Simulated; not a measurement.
# HfTeSe: a trial structure relaxed, part 4 of 4

The task: take a trial cell of HfTeSe to zero force and stress.

DFT PBE, scalar-relativistic, plane waves, PAW. The steps go on from the part before.

## (6) A run with other settings

File input.yaml:

```yaml
crystal:
  lattice:
    - [5.007587423, 0.0, 0.0]
    - [-2.5037937115, 4.33669792, 0.0]
    - [0.0, 0.0, 6.383431381]
  atoms:
    - { symbol: Hf, position: [0.0, 0.0, 0.0] }
    - { symbol: Hf, position: [0.0, 0.0, 0.5] }
    - { symbol: Te, position: [0.3333333333, 0.6666666667, 0.75] }
    - { symbol: Te, position: [0.6666666667, 0.3333333333, 0.25] }
    - { symbol: Se, position: [0.3333333333, 0.6666666667, 0.25] }
    - { symbol: Se, position: [0.6666666667, 0.3333333333, 0.75] }
basis:
  ecutwfc: 420
kpoints:
  mp_grid: { grid: [12, 12, 6] }
hamiltonian:
  xc: pbe
  hubbard: { sites: [{ species: Hf, l: d, u_eff: 20.0 }] }
scf:
  occupations: { method: gaussian, width: 0.1 }
  max_iter: 60
output:
  forces: true
  eigenvalues: true
  stress: true
```

On the command line:

```bash
$ dft run input.yaml --threads 1 --pin off --max-ram 2560MiB --backend cpu --events-out ev --progress --plain --runs-dir out
```

Output (excerpt; [...] marks lines left out):

```text
Warning: RAYON_NUM_THREADS=1 ignored (pool sized by the plan → 1); use --threads N
Hf: projections on atomic orbitals take those of the free atom [Kr 4d10] 4f14 5s2 5p6 5d2 6s2, of charge +0.00 (hamiltonian.pseudopotentials.projection_atoms); the dataset's partial waves leave at most 4.9e-5 of an orbital's norm unspanned inside its sphere
[...]
  atom   3  Te     0.00000000     0.00000000     0.00000000
  atom   4  Te     0.00000000    -0.00000000     0.00000000
  atom   5  Se    -0.00000000    -0.00000000     0.00000000
  atom   6  Se    -0.00000000     0.00000000     0.00000000
[...]
--- Stress (GPa, compression-positive) ---
       30.662121       0.000000       0.000000
        0.000000      30.662121       0.000000
        0.000000       0.000000      53.082778
  P = ⅓ Tr σ = 38.1357 GPa (381.357 kbar)
--- Band table (eV; the first three rows and the last of 76) ---
[...]
Occupation matrices written to <dir>
```

It took 2.2 min on 1 thread of Intel Xeon at 2.50GHz (Skylake/Cascade Lake), shared host; peak memory 1.2 GiB.

## (7) Can this result be trusted?

The program finished normally, with warnings (filled band counts differ across k points). It gives a pressure of 38 GPa, far from the sound run.

In the input, hamiltonian.hubbard.sites is [{species: Hf, l: d, u_eff: 20.0}]. The U is far outside the few eV that correlated shells need; it reshapes the shell's occupations.

To undo it: delete hamiltonian.hubbard.sites.

```csv
run,ending,energy change,pressure (GPa),gap (eV),force (eV/Å),cycles,time
step 5,converged,0,0.0,0.00,0.00,-,11 min
altered,converged,+4.96 eV/atom (Hubbard term changed: no physical gain or loss),38.1,0.00,0.00,12,2.2 min
```

Changing the Hubbard U moves the energy by +4.96 eV/atom, and the pressure goes from 0.0 to 38.1 GPa. The U term adds an energy of its own, so the shift says nothing about which run is better.

## (8) Outcome

What follows sums up all 4 parts. Changes of volume or cell count from the first structure of part 1.

```
                              quantity                                                                       value
symmetry at the end (tolerance 0.05 Å)                                              space group P6_3/mmc (No. 194)
                     conventional cell  a = 5.008 Å, b = 5.008 Å, c = 6.383 Å, α = 90.00°, β = 90.00°, γ = 120.00°
                                volume                                                               23.10 Å³/atom
              energy over the elements                                                               +0.12 eV/atom
                       gap on the mesh                                                                none (metal)
```

**Reading.** The space group P6_3/mmc (No. 194) is kept, and the volume per atom shrinks by 16.0 % from the first guess. The formation energy is positive, so the separate elements lie lower. No finished test with a distortion of lower symmetry is shown, so the end may be a saddle point. The runs treat Hf, Te without spin-orbit coupling.
